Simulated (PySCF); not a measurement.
**UM06-2X/def2-SVP run of C3H6NSi (SMILES [SiH3]CC1[C]=N1)**

What is the vertical ionisation energy of C3H6NSi at UM06-2X/def2-SVP? 

The calculation is run with PySCF 2.14.0.

### Step 1. The molecule

C3H6NSi has 11 atoms, charge 0, and is taken as a doublet. SMILES: `[SiH3]CC1[C]=N1`. The coordinates come from a GFN2-xTB relaxation. This is one conformer, not always the lowest.

Bond lengths: Si1–C2 1.924 Å, C2–C3 1.480 Å, C3–C4 1.454 Å, C4–N5 1.243 Å, Si1–H6 1.463 Å, Si1–H7 1.461 Å, Si1–H8 1.463 Å, C2–H9 1.090 Å, C2–H10 1.090 Å, C3–H11 1.084 Å. Some angles: Si1–C2–C3 110.5°, C2–C3–C4 122.4°, C3–C4–N5 71.4°, Si1–C2–H9 108.7°, Si1–C2–H10 109.2°, C3–C2–H9 109.8°, C3–C2–H10 110.2°, C2–Si1–H6 107.3°, C2–Si1–H7 108.2°, C2–Si1–H8 108.3°. A long bond or contact: C3–N5 1.583 Å.

### Step 2. The energy at UM06-2X/def2-SVP

File calc.py:

```python
from pyscf import gto, dft

mol = gto.M(
    atom='''
Si    -2.140531    -0.471732     2.011349
C      1.160349     0.296970     0.693624
C      1.278116    -0.273028    -2.040980
C      0.174384     1.382013    -3.937452
N      2.489544     1.766762    -3.861863
H     -2.057553    -0.031086     4.738847
H     -3.968330     1.186105     0.775033
H     -2.697112    -3.124719     1.470774
H      1.549424     2.295450     1.007734
H      2.570217    -0.807178     1.711619
H      1.641511    -2.219540    -2.568667
''',
    verbose=3,
    basis='def2-svp',
    unit='bohr',
    spin=1,
    max_memory=1860,
)

mf = dft.UKS(mol, xc='m06-2x')
mf.grids.level = 3
mf.conv_tol = 1e-10
mf.kernel()
if not mf.converged:
    mf = mf.newton().run(mf.mo_coeff, mf.mo_occ)

e_final = mf.e_tot
print('Final energy', e_final)
```

Run with:

```bash
OMP_NUM_THREADS=1 python calc.py
```

What it wrote:

```text
converged SCF energy = -461.701212706652  <S^2> = 0.75566766  2S+1 = 2.0056597
Final energy -461.7012127066524
```

Wall time 69 s (1 thread of Arm Neoverse V1, shared host); peak memory 0.58 GiB.

### Step 3. The singlet cation, same level

File mol.xyz:

```xyz
11
C3H6NSi
Si    -1.132720    -0.249630     1.064360
C      0.614030     0.157150     0.367050
C      0.676350    -0.144480    -1.080040
C      0.092280     0.731330    -2.083610
N      1.317410     0.934930    -2.043610
H     -1.088810    -0.016450     2.507690
H     -2.099950     0.627660     0.410130
H     -1.427250    -1.653530     0.778300
H      0.819920     1.214700     0.533270
H      1.360100    -0.427140     0.905750
H      0.868650    -1.174530    -1.359280
```

File job.py:

```python
from pyscf import gto, dft

mol = gto.M(
    atom='mol.xyz',
    verbose=4,
    max_memory=1860,
    spin=0,
    basis='def2-svp',
    charge=1,
)

myscf = dft.RKS(mol)
myscf.xc = 'm06-2x'
myscf.conv_tol = 1e-10
myscf.grids.level = 3
myscf.kernel()
if not myscf.converged:
    myscf = myscf.newton().run(myscf.mo_coeff, myscf.mo_occ)

e_final = myscf.e_tot
print('Final energy', e_final)
```

Run with:

```bash
OMP_NUM_THREADS=1 python job.py
```

What it wrote:

```text
PySCF version 2.14.0

[... 88 lines left out ...]
converged SCF energy = -461.368174398876
Final energy -461.3681743988759
```

It took 33 s on 1 thread of Arm Neoverse V1, shared host; peak memory 0.58 GiB.

### Step 4. Results

At UM06-2X/def2-SVP:

```
                                           quantity          value
                      doublet C3H6NSi: total energy  -461.70121 Eh
                     doublet C3H6NSi: dipole moment         2.50 D
doublet C3H6NSi: HOMO energy (highest over α and β)       -7.85 eV
 doublet C3H6NSi: LUMO energy (lowest over α and β)       -2.47 eV
                              doublet C3H6NSi: ⟨S²⟩          0.756
                       singlet cation: total energy  -461.36817 Eh
                        singlet cation: HOMO energy      -15.92 eV
                        singlet cation: LUMO energy      -10.24 eV
                      singlet cation: HOMO–LUMO gap        5.68 eV
 vertical ionisation energy (to the singlet cation)       9.062 eV
```

What this shows: Removing an electron at fixed nuclei costs 9.06 eV (874 kJ/mol). Only the singlet of the ionised species was computed; a triplet could lie lower. Mulliken charges (doublet C3H6NSi) run from -0.24 on C2 to +0.42 on Si1; they depend strongly on the basis. Mulliken charges (singlet cation) run from -0.26 on C2 to +0.43 on Si1.
